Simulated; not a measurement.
# HgW2: one candidate structure, part 2 of 3

Where does HgW2 go from the start given, cadmium chloride type (R-3m, No. 166)?

DFT PBE, scalar-relativistic, plane waves, PAW.

## (3) Coarse relaxation

input.yaml reads:

```yaml
crystal:
  lattice:
    - [1.7806368, 1.0280511358, 5.3779786457]
    - [-1.7806368, 1.0280511358, 5.3779786457]
    - [0.0, -2.0561022716, 5.3779786457]
  atoms:
    - { symbol: Hg, position: [0.0, 0.0, 0.0] }
    - { symbol: W, position: [0.75, 0.75, 0.75] }
    - { symbol: W, position: [0.25, 0.25, 0.25] }
basis:
  ecutwfc: 420
kpoints:
  mp_grid: { grid: [6, 6, 6] }
hamiltonian:
  xc: pbe
scf:
  occupations: { method: gaussian, width: 0.1 }
  lower_state_search: "off"
output:
  forces: true
  stress: true
  eigenvalues: true
relax:
  adjacent_minimum: "off"
  f_tol: 0.04
  max_steps: 70
  cell: { stress_tol: 0.4 }
```

Command:

```sh
$ dft run input.yaml --threads 1 --pin off --max-ram 2560MiB --backend cpu --events-out ev --progress --plain --runs-dir out
```

Standard output:

```text
Warning: RAYON_NUM_THREADS=1 ignored (pool sized by the plan → 1); use --threads N
basis.fft_grid_basis auto: the FFT boxes are laid along the combinations [[1, 0, -1], [0, 1, -1], [0, 0, 1]] of the cell's own vectors, 3.561, 3.561 and 5.758 Å long. The dense box has 24×24×40 points. Along the cell's own vectors, as sized, it would have 40×40×40, 2.78 times as many. Of the 12 symmetry operations that the crystal satisfies within crystal.symmetry.tolerance (time reversal apart; of a slab, those that keep its plane) the dense box along the cell's own vectors carries 12, and the one as laid loses 8 of those. basis.fft_grid_basis: typed keeps the cell's own vectors: state it where this run's energies or levels are differenced outside the engine with another run's, or held beside a run that keeps those vectors.
Engine: dft, x86_64-unknown-linux-gnu
Pseudopotentials: kind: paw
Pseudopotential: Hg, paw, valence charge 20, recommended cutoff 420 eV (normal), Hg.paw
Pseudopotential: W, paw, valence charge 14, recommended cutoff 420 eV (normal), W.paw
Functional definition: PBE
  parameter kappa = 0.804
  parameter beta = 0.06672455060314922
  exchange = pbe_x(kappa = kappa, mu = beta*pi^2/3)
  correlation = pbe_c(beta = beta)
Crystal: 3 atoms, lattice volume = 59.069 Å³
Basis set: ecut = 420 eV, 1163 PW (Γ), FFT grids on a1−a3, a2−a3, a3, exchange–correlation on 48×48×80 points (8 copies of the dense FFT grid, shifted against one another)
Bands: 29, of which v1, the nominal top of the filled ones, is band 24 counted from 1 (23 counted from 0)
Symmetry: 12 space group operations
Space group: R-3m (ITA 166), of the structure as read, at distance tolerance 3.9e-5 Å
k-points: 32 of 216
Non-local potential: Hg, projectors of the file, l = 0: 3, l = 1: 2, l = 2: 2, l = 3: 1
Non-local potential: W, projectors of the file, l = 0: 3, l = 1: 2, l = 2: 2, l = 3: 1
PAW form: soft (Blöchl's): semilocal exchange-correlation on the pseudo side does not see the compensation charge
PAW one-centre angular grid: Hg, 590 points (default); XC on 64 Gauss nodes
PAW one-centre angular grid: W, 590 points (default); XC on 64 Gauss nodes
Initial density: superposition of atomic densities (neutral atoms: chi_scale 0, normalization atom), corrected by the library's trained network
Initial wavefunctions: pseudopotential atomic-orbital guess
Functional: x = pbe(κ = 0.804, μ = 0.2195149727645171), c = pbe(β = 0.06672455060314922)
SCF iter   1: F=—  HF=-34573.573026 eV  |F-HF|=—  |Δ(HF+E_count)|=         —  Δρ=1.20e-2  dr2=1.04e-1  ethr=1.77e-3  ⟨swp⟩=5.4  Hψ=3424  notcnv=0
preconditioner: auto → Kerker (q_TF=auto, 2.636 Å⁻¹)  [metal: Δε(μ)=0.033 eV  Ē_g=7.020 eV  σ=0.100 eV  W_gap=0.18  n_scr=22 (ndim 8)  ℏωp=23.7 eV  f_vac=0.000  D(μ)=3.29/eV (n_scr^D=28)]
SCF iter   2: F=—  HF=-34573.555173 eV  |F-HF|=—  |Δ(HF+E_count)|=   1.79e-2  Δρ=5.68e-3  dr2=2.28e-2  ethr=2.16e-4  ⟨swp⟩=1.8  Hψ=1265  notcnv=0
SCF iter   3: F=—  HF=-34573.551982 eV  |F-HF|=—  |Δ(HF+E_count)|=   3.19e-3  Δρ=1.47e-3  dr2=1.03e-3  ethr=4.75e-5  ⟨swp⟩=2.0  Hψ=1296  notcnv=0
SCF iter   4: F=—  HF=-34573.552013 eV  |F-HF|=—  |Δ(HF+E_count)|=   3.12e-5  Δρ=2.42e-4  dr2=6.28e-5  ethr=2.15e-6  ⟨swp⟩=2.7  Hψ=1556  notcnv=0
SCF iter   5: F=—  HF=-34573.552003 eV  |F-HF|=—  |Δ(HF+E_count)|=   1.03e-5  Δρ=6.83e-5  dr2=4.31e-6  ethr=1.31e-7  ⟨swp⟩=2.0  Hψ=1119  notcnv=0
SCF iter   6: F=—  HF=-34573.552002 eV  |F-HF|=—  |Δ(HF+E_count)|=   4.98e-7  Δρ=1.75e-5  dr2=2.57e-7  ethr=8.97e-9  ⟨swp⟩=2.0  Hψ=1107  notcnv=0
SCF iter   7: F=-34573.552002 eV  HF=-34573.552003 eV  |F-HF|=9.75e-10  |Δ(HF+E_count)|=   8.11e-9  Δρ=4.43e-6  dr2=1.20e-8  ethr=2.08e-10  ⟨swp⟩=6.6  Hψ=3553  notcnv=0
SCF 1 converged in 7 iterations: F = -34573.552002 eV  dr2 = 1.20e-8
relax step   1: F+E_penalty+E_count = -34573.55200250 eV  Δ(F+E_penalty+E_count) = +0.000e0 eV  max|allowed force component| = 7.580e0 eV/Å  Δτ_max = 0.0000 Å  P = +28.491 GPa  Ω = 59.069 Å³  (7 SCF iters, dr2 threshold 1.00e-7 eV, accepted)
Crystal: 3 atoms, lattice volume = 61.289 Å³
Basis set: ecut = 420 eV, 1201 PW (Γ), FFT grids on a1−a3, a2−a3, a3, exchange–correlation on 48×48×80 points (8 copies of the dense FFT grid, shifted against one another)
Initial density: handed on by an earlier stage of this run
Initial wavefunctions: those handed on with the density
iter 1 solved again at ethr=3.42e-4 eV; its pass at ethr=3.10e-3 eV (dr2=1.64e-1 eV) is discarded
SCF iter   1: F=—  HF=-34576.333009 eV  |F-HF|=—  |Δ(HF+E_count)|=         —  Δρ=2.19e-2  dr2=1.64e-1  ethr=3.42e-4  ⟨swp⟩=1.0  Hψ=4460  notcnv=0
preconditioner: auto → Kerker (q_TF=auto, 2.619 Å⁻¹)  [metal: Δε(μ)=0.072 eV  Ē_g=6.422 eV  σ=0.100 eV  W_gap=0.38  n_scr=22 (ndim 8)  ℏωp=23.2 eV  f_vac=0.000  D(μ)=2.56/eV (n_scr^D=22)]
SCF iter   2: F=—  HF=-34576.315141 eV  |F-HF|=—  |Δ(HF+E_count)|=   1.79e-2  Δρ=1.24e-2  dr2=6.49e-2  ethr=3.41e-4  ⟨swp⟩=1.0  Hψ=928  notcnv=0
SCF iter   3: F=—  HF=-34576.305988 eV  |F-HF|=—  |Δ(HF+E_count)|=   9.15e-3  Δρ=1.43e-3  dr2=3.55e-3  ethr=1.35e-4  ⟨swp⟩=2.0  Hψ=1204  notcnv=0
SCF iter   4: F=—  HF=-34576.305416 eV  |F-HF|=—  |Δ(HF+E_count)|=   5.72e-4  Δρ=4.03e-4  dr2=1.67e-4  ethr=7.40e-6  ⟨swp⟩=2.0  Hψ=1145  notcnv=0
SCF iter   5: F=—  HF=-34576.305415 eV  |F-HF|=—  |Δ(HF+E_count)|=   9.43e-7  Δρ=1.01e-4  dr2=5.74e-6  ethr=3.47e-7  ⟨swp⟩=2.0  Hψ=1239  notcnv=0
SCF iter   6: F=—  HF=-34576.305415 eV  |F-HF|=—  |Δ(HF+E_count)|=   6.73e-7  Δρ=2.92e-5  dr2=4.70e-7  ethr=1.20e-8  ⟨swp⟩=2.1  Hψ=1153  notcnv=0
SCF iter   7: F=-34576.305415 eV  HF=-34576.305415 eV  |F-HF|=9.39e-10  |Δ(HF+E_count)|=   2.57e-8  Δρ=5.87e-6  dr2=2.26e-8  ethr=6.25e-10  ⟨swp⟩=5.1  Hψ=3516  notcnv=0
SCF 2 converged in 7 iterations: F = -34576.305415 eV  dr2 = 2.26e-8
relax step   2: F+E_penalty+E_count = -34576.30541547 eV  Δ(F+E_penalty+E_count) = -2.753e0 eV  max|allowed force component| = 5.801e0 eV/Å  Δτ_max = 0.1950 Å  P = +0.448 GPa  Ω = 61.289 Å³  energy of the carried Pulay correction = -8.691e-4 eV  (7 SCF iters, dr2 threshold 3.00e-7 eV, accepted)
Crystal: 3 atoms, lattice volume = 59.738 Å³
Basis set: ecut = 420 eV, 1169 PW (Γ), FFT grids on a1−a3, a2−a3, a3, exchange–correlation on 48×48×80 points (8 copies of the dense FFT grid, shifted against one another)
iter 1 solved again at ethr=5.31e-4 eV; its pass at ethr=3.10e-3 eV (dr2=2.55e-1 eV) is discarded
SCF iter   1: F=—  HF=-34578.524525 eV  |F-HF|=—  |Δ(HF+E_count)|=         —  Δρ=2.43e-2  dr2=2.53e-1  ethr=5.31e-4  ⟨swp⟩=1.0  Hψ=4479  notcnv=0
preconditioner: auto → Kerker (q_TF=auto, 2.631 Å⁻¹)  [metal: Δε(μ)=0.026 eV  Ē_g=6.454 eV  σ=0.100 eV  W_gap=0.15  n_scr=22 (ndim 8)  ℏωp=23.5 eV  f_vac=0.000  D(μ)=2.98/eV (n_scr^D=28)]
SCF iter   2: F=—  HF=-34578.502654 eV  |F-HF|=—  |Δ(HF+E_count)|=   2.19e-2  Δρ=1.40e-2  dr2=1.13e-1  ethr=5.28e-4  ⟨swp⟩=1.0  Hψ=928  notcnv=0
SCF iter   3: F=—  HF=-34578.485135 eV  |F-HF|=—  |Δ(HF+E_count)|=   1.75e-2  Δρ=1.58e-3  dr2=3.12e-3  ethr=2.35e-4  ⟨swp⟩=2.0  Hψ=1241  notcnv=0
SCF iter   4: F=—  HF=-34578.484594 eV  |F-HF|=—  |Δ(HF+E_count)|=   5.41e-4  Δρ=5.06e-4  dr2=2.27e-4  ethr=6.49e-6  ⟨swp⟩=2.0  Hψ=1234  notcnv=0
SCF iter   5: F=—  HF=-34578.484576 eV  |F-HF|=—  |Δ(HF+E_count)|=   1.82e-5  Δρ=1.26e-4  dr2=1.16e-5  ethr=4.74e-7  ⟨swp⟩=2.0  Hψ=1221  notcnv=0
SCF iter   6: F=—  HF=-34578.484575 eV  |F-HF|=—  |Δ(HF+E_count)|=   5.69e-7  Δρ=2.94e-5  dr2=4.67e-7  ethr=2.42e-8  ⟨swp⟩=2.0  Hψ=1210  notcnv=0
SCF iter   7: F=-34578.484575 eV  HF=-34578.484575 eV  |F-HF|=1.08e-9  |Δ(HF+E_count)|=   1.90e-8  Δρ=6.02e-6  dr2=2.18e-8  ethr=6.25e-10  ⟨swp⟩=5.6  Hψ=3536  notcnv=0
SCF 3 converged in 7 iterations: F = -34578.484575 eV  dr2 = 2.18e-8
relax step   3: F+E_penalty+E_count = -34578.48457548 eV  Δ(F+E_penalty+E_count) = -2.179e0 eV  max|allowed force component| = 4.955e0 eV/Å  Δτ_max = 0.1950 Å  P = -4.225 GPa  Ω = 59.738 Å³  energy of the carried Pulay correction = -2.651e-4 eV  (7 SCF iters, dr2 threshold 3.00e-7 eV, accepted)
[... from here on, the SCF cycles and remarks between the steps are left out ...]
relax step   4: F+E_penalty+E_count = -34579.85448674 eV  Δ(F+E_penalty+E_count) = -1.370e0 eV  max|allowed force component| = 6.899e-1 eV/Å  Δτ_max = 0.1950 Å  P = +4.917 GPa  Ω = 58.069 Å³  energy of the carried Pulay correction = +4.022e-4 eV  (7 SCF iters, dr2 threshold 3.00e-7 eV, accepted)
relax step   5: F+E_penalty+E_count = -34580.18594582 eV  Δ(F+E_penalty+E_count) = -3.315e-1 eV  max|allowed force component| = 4.383e-2 eV/Å  Δτ_max = 0.0275 Å  P = +1.321 GPa  Ω = 58.953 Å³  energy of the carried Pulay correction = +4.643e-5 eV  (6 SCF iters, dr2 threshold 3.00e-7 eV, accepted)
relax step   6: F+E_penalty+E_count = -34580.47479431 eV  Δ(F+E_penalty+E_count) = -2.888e-1 eV  max|allowed force component| = 2.605e-1 eV/Å  Δτ_max = 0.0051 Å  P = -1.794 GPa  Ω = 59.138 Å³  energy of the carried Pulay correction = -2.754e-5 eV  (6 SCF iters, dr2 threshold 3.00e-7 eV, accepted)
relax step   7: F+E_penalty+E_count = -34580.76227549 eV  Δ(F+E_penalty+E_count) = -2.875e-1 eV  max|allowed force component| = 6.574e-1 eV/Å  Δτ_max = 0.0236 Å  P = +0.121 GPa  Ω = 58.200 Å³  energy of the carried Pulay correction = +3.491e-4 eV  (6 SCF iters, dr2 threshold 3.00e-7 eV, accepted)
relax step   8: F+E_penalty+E_count = -34581.00889681 eV  Δ(F+E_penalty+E_count) = -2.466e-1 eV  max|allowed force component| = 4.076e-1 eV/Å  Δτ_max = 0.0280 Å  P = -2.976 GPa  Ω = 57.039 Å³  energy of the carried Pulay correction = +8.238e-4 eV  (6 SCF iters, dr2 threshold 3.00e-7 eV, accepted)
relax step   9: F+E_penalty+E_count = -34581.10209216 eV  Δ(F+E_penalty+E_count) = -9.320e-2 eV  max|allowed force component| = 7.956e-2 eV/Å  Δτ_max = 0.0049 Å  P = +4.335 GPa  Ω = 53.994 Å³  energy of the carried Pulay correction = +2.115e-3 eV  (6 SCF iters, dr2 threshold 3.00e-7 eV, accepted)
relax step  10: F+E_penalty+E_count = -34581.10771118 eV  Δ(F+E_penalty+E_count) = -5.619e-3 eV  max|allowed force component| = 7.297e-2 eV/Å  Δτ_max = 0.0145 Å  P = -2.800 GPa  Ω = 56.292 Å³  energy of the carried Pulay correction = +1.134e-3 eV  (6 SCF iters, dr2 threshold 3.00e-7 eV, accepted)
relax step  11: F+E_penalty+E_count = -34581.12462470 eV  Δ(F+E_penalty+E_count) = -1.691e-2 eV  max|allowed force component| = 1.558e-2 eV/Å  Δτ_max = 0.0081 Å  P = +0.053 GPa  Ω = 55.513 Å³  energy of the carried Pulay correction = +1.462e-3 eV  (6 SCF iters, dr2 threshold 3.00e-7 eV, accepted)
relax step  12: F+E_penalty+E_count = -34581.17972303 eV  Δ(F+E_penalty+E_count) = -5.510e-2 eV  max|allowed force component| = 1.204e-2 eV/Å  Δτ_max = 0.0000 Å  P = +1.588 GPa  Ω = 55.513 Å³  stress off target by 4.76e0 GPa  SCF on the basis re-selected at this cell (its energy is not comparable with the rows above)  (6 SCF iters)
relax step  13: F+E_penalty+E_count = -34581.19720200 eV  Δ(F+E_penalty+E_count) = -1.748e-2 eV  max|allowed force component| = 8.343e-3 eV/Å  Δτ_max = 0.0066 Å  P = +0.618 GPa  Ω = 55.908 Å³  energy of the carried Pulay correction = -1.529e-4 eV  (6 SCF iters, dr2 threshold 3.00e-7 eV, accepted)
relax step  14: F+E_penalty+E_count = -34581.19990409 eV  Δ(F+E_penalty+E_count) = -2.702e-3 eV  max|allowed force component| = 1.273e-2 eV/Å  Δτ_max = 0.0058 Å  P = -0.148 GPa  Ω = 56.288 Å³  energy of the carried Pulay correction = -2.978e-4 eV  (6 SCF iters, dr2 threshold 3.00e-7 eV, accepted)
relax step  15: F+E_penalty+E_count = -34581.20005385 eV  Δ(F+E_penalty+E_count) = -1.498e-4 eV  max|allowed force component| = 4.354e-3 eV/Å  Δτ_max = 0.0006 Å  P = +0.001 GPa  Ω = 56.231 Å³  energy of the carried Pulay correction = -2.761e-4 eV  (6 SCF iters, dr2 threshold 3.00e-7 eV, accepted)
iter 1 solved again at ethr=1.49e-7 eV; its pass at ethr=3.10e-3 eV (dr2=7.14e-5 eV) is discarded
SCF iter   1: F=—  HF=-34581.200320 eV  |F-HF|=—  |Δ(HF+E_count)|=         —  Δρ=1.72e-4  dr2=6.21e-7  ethr=1.49e-7  ⟨swp⟩=3.0  Hψ=5540  notcnv=0
preconditioner: auto → Resta (q_TF=auto, 2.657 Å⁻¹)  ε∞=12.5  [insulator: Δε(μ)=0.128 eV  Ē_g=7.138 eV  σ=0.100 eV  W_gap=0.53  n_scr=22 (ndim 8)  ℏωp=24.3 eV  f_vac=0.000  D(μ)=2.56/eV (n_scr^D=30)  ε∞_Penn≈12.5]
SCF iter   2: F=—  HF=-34581.200357 eV  |F-HF|=—  |Δ(HF+E_count)|=   3.72e-5  Δρ=8.79e-5  dr2=1.62e-7  ethr=1.29e-9  ⟨swp⟩=2.4  Hψ=1335  notcnv=0
iter 3 did not close the SCF: its close was put off for the readings that it lacked (scf_convergence_deferred on its scf_iter line)
SCF iter   3: F=-34581.200368 eV  HF=-34581.200368 eV  |F-HF|=2.21e-9  |Δ(HF+E_count)|=   1.06e-5  Δρ=2.28e-6  dr2=6.50e-10  ethr=3.37e-10  ⟨swp⟩=3.0  Hψ=1695  notcnv=0
iter 4 did not close the SCF: its close was put off for the readings that it lacked (scf_convergence_deferred on its scf_iter line)
SCF iter   4: F=-34581.200368 eV  HF=-34581.200368 eV  |F-HF|=1.60e-10  |Δ(HF+E_count)|=   2.17e-9  Δρ=6.21e-7  dr2=7.71e-11  ethr=1.35e-12  ⟨swp⟩=2.0  Hψ=1595  notcnv=0
iter 5 did not close the SCF: its close was put off for the readings that it lacked (scf_convergence_deferred on its scf_iter line)
SCF iter   5: F=-34581.200368 eV  HF=-34581.200368 eV  |F-HF|=0.00e0  |Δ(HF+E_count)|=  1.60e-10  Δρ=5.51e-8  dr2=1.32e-12  ethr=1.00e-12  ⟨swp⟩=1.0  Hψ=928  notcnv=0
SCF iter   6: F=-34581.200368 eV  HF=-34581.200368 eV  |F-HF|=0.00e0  |Δ(HF+E_count)|=  2.18e-11  Δρ=1.17e-8  dr2=7.72e-14  ethr=1.00e-12  ⟨swp⟩=1.4  Hψ=2002  notcnv=0
SCF 16 converged in 6 iterations: F = -34581.200368 eV  dr2 = 7.72e-14
relax step  16: F+E_penalty+E_count = -34581.20036786 eV  Δ(F+E_penalty+E_count) = -3.140e-4 eV  max|allowed force component| = 4.199e-3 eV/Å  Δτ_max = 0.0000 Å  P = -0.001 GPa  Ω = 56.231 Å³  stress off target by 2.44e-2 GPa  SCF on the basis re-selected at this cell (its energy is not comparable with the rows above)  (6 SCF iters)
basis re-selected at this cell: Δ(F+E_penalty+E_count) = -3.140e-4 eV, ΔP = -0.002 GPa vs the last step (what re-selecting the basis moved, of the pressure what is left beyond the Pulay correction that the steps carried, after the strain that the cell walked since its last selection, with what the two solves' SCF thresholds leave and, on support functions, any second-order correction that the steps lacked; it is no measure of the basis error at this ecutwfc). This SCF's stress stands 2.44e-2 GPa from its target on what of the cell is left free (relax.cell.stress_tol is 4.00e-1 GPa) and its largest allowed force component is 4.20e-3 eV/Å (relax.f_tol is 4.00e-2 eV/Å): within both
SCF converged after 6 iterations
Free energy (F): -34581.200368 eV
Harris-Foulkes:  -34581.200368 eV  (|F-HF|=0.00e0)
Internal energy: -34581.187588 eV  (E = F + TS)
E sigma→0 (E₀):  -34581.193978 eV
Entropy (-TS):   -0.012779 eV (-4.260 meV/atom)
Fermi energy:    19.079953 eV
--- Per-component energies (eV) ---
  E_band       = -568.382459
  E_kinetic    = 1501.711017
  E_local      = -3809.674814  (includes V_loc(G=0)·N_el)
  E_nonlocal   = 75.057022
  E_hartree    = 1546.587098
  E_xc         = -753.286407
  E_vxc        = -738.725825  (∫ρ·V_xc dr)
  E_paw        = -27068.765938  (= ΣΔE_a)
  E_vpaw       = -689.924847  (= ΣTr[D̂ρ^β])
  E_aug_tail   = 0.000791  (compensation charges beyond the density's cutoff)
  E_ewald      = -6072.816357
  E_smearing   = -0.012779  (= −TS)
  E_closure    = 0.000000  (closes the sum)
  Σ components = -34581.200368   (vs F -34581.200368, Δ=0.00e0)
--- Forces (eV/Å), atoms counted from 1 ---
  atom   1  Hg     0.00000000     0.00000000     0.00000000
  atom   2  W     -0.00000000     0.00000000    -0.00419946
  atom   3  W      0.00000000    -0.00000000     0.00419946
  max |Σ_I F_I| component: 8.67e-19 eV/Å
--- Stress (GPa, compression-positive) ---
       -0.013743       0.000000       0.000000
        0.000000      -0.013743      -0.000000
        0.000000      -0.000000       0.024449
  P = ⅓ Tr σ = -0.0010 GPa (-0.010 kbar)
--- Band table (eV; the first three rows and the last of 32) ---
  k-point 0: bands = ["-96.3301", "-54.8640", "-54.6388", "-44.7536", "-44.7384", "-44.7384", "-19.6811", "-19.0097", "-19.0097", "-18.5983", "-18.5983", "-18.5259", "9.4367", "10.6583", "11.4940", "11.4940", "12.2691", "12.2691", "13.3837", "13.8660", "16.3125", "17.3795", "17.3795", "17.3976", "17.3976", "21.0717", "21.3329", "21.3329", "23.1062"]
  k-point 1: bands = ["-96.3297", "-54.8443", "-54.6456", "-44.7523", "-44.7509", "-44.7417", "-19.6640", "-19.1989", "-19.0634", "-18.6586", "-18.5958", "-18.4802", "10.1830", "10.9886", "11.4081", "11.8075", "11.8152", "12.2040", "14.0345", "14.2029", "15.9875", "17.0761", "17.5735", "18.1116", "18.1993", "20.0171", "20.9847", "21.3340", "23.2830"]
  k-point 2: bands = ["-96.3289", "-54.7972", "-54.6671", "-44.7757", "-44.7497", "-44.7482", "-19.6599", "-19.4972", "-19.1612", "-18.7113", "-18.5998", "-18.4980", "10.6037", "11.1331", "11.5756", "12.0563", "12.5221", "12.8957", "14.2699", "15.1438", "15.8510", "17.3808", "17.7315", "19.1044", "19.7362", "19.9274", "21.0272", "22.1807", "23.0990"]
  k-point 31: bands = ["-96.3301", "-54.8640", "-54.6388", "-44.7536", "-44.7384", "-44.7384", "-19.6798", "-19.0097", "-19.0097", "-18.5983", "-18.5983", "-18.5275", "9.8647", "11.1851", "11.2348", "11.4984", "11.4984", "12.2599", "12.2599", "14.1990", "17.3661", "17.3661", "17.4693", "17.4693", "17.9843", "21.1343", "21.1343", "21.5621", "23.2306"]
--- Relaxed structure (14 steps of the walk, 14 accepted, 2 SCFs on fresh bases) ---
  F+E_penalty+E_count = -34581.20036786 eV   max|allowed force component| = 4.199e-3 eV/Å   (the final SCF, on the basis selected at the relaxed cell)
  cell:  # Å, volume = 56.2309 Å³
    - [1.539624461275008, 0.8889025971680585, 6.847864391785558]
    - [-1.539624461275008, 0.8889025971680585, 6.847864391785558]
    - [2.6934977400402893e-33, -1.7778051943361166, 6.847864391785558]
  atoms:
    - { symbol: Hg, position: [6.092809426990209e-19, 6.092809426990211e-19, 6.092809426990218e-19] }
    - { symbol: W, position: [0.789427258672117, 0.789427258672117, 0.7894272586721169] }
    - { symbol: W, position: [0.21057274132788292, 0.21057274132788292, 0.21057274132788295] }
```

Run time: 23 s. Hardware: 1 thread of Intel Xeon 6975P-C (Granite Rapids), shared host; peak memory 0.4 GiB.

The steps of the relaxation:

```csv
step,E - E(step 1) (eV/cell),largest force component (eV/Å),pressure (GPa),volume (Å³)
1,0.0000,7.5803,28.49,59.07
2,-2.7534,5.8007,0.45,61.29
3,-4.9326,4.9551,-4.23,59.74
4,-6.3025,0.6899,4.92,58.07
5,-6.6339,0.0438,1.32,58.95
6,-6.9228,0.2605,-1.79,59.14
7,-7.2103,0.6574,0.12,58.20
8,-7.4569,0.4076,-2.98,57.04
9,-7.5501,0.0796,4.34,53.99
10,-7.5557,0.0730,-2.80,56.29
11,-7.5726,0.0156,0.05,55.51
12,-7.6277,0.0120,1.59,55.51
13,-7.6452,0.0083,0.62,55.91
14,-7.6479,0.0127,-0.15,56.29
15,-7.6481,0.0044,0.00,56.23
16,-7.6484,0.0042,0.00,56.23
```

Step 1 is the start. Steps 12, 16 each repeat the geometry before them on a plane-wave basis chosen anew, so the energy can jump there without any move.

Lengths and angles in the start's conventional setting:

|  | before | after | change |
| --- | --- | --- | --- |
| a (Å) | 3.561 | 3.079 | -13.5 % |
| b (Å) | 3.561 | 3.079 | -13.5 % |
| c (Å) | 16.134 | 20.544 | +27.3 % |
| volume (Å³/atom) | 19.69 | 18.74 | -4.8 % |
| shortest distance (Å) | 2.457 | 2.533 | +3.1 % |
| space group (0.01 Å) | R-3m | R-3m | same |

The run keeps the 12 symmetry operations of the start, so it could not have lowered the symmetry.

(Continued in part 3 of 3.)
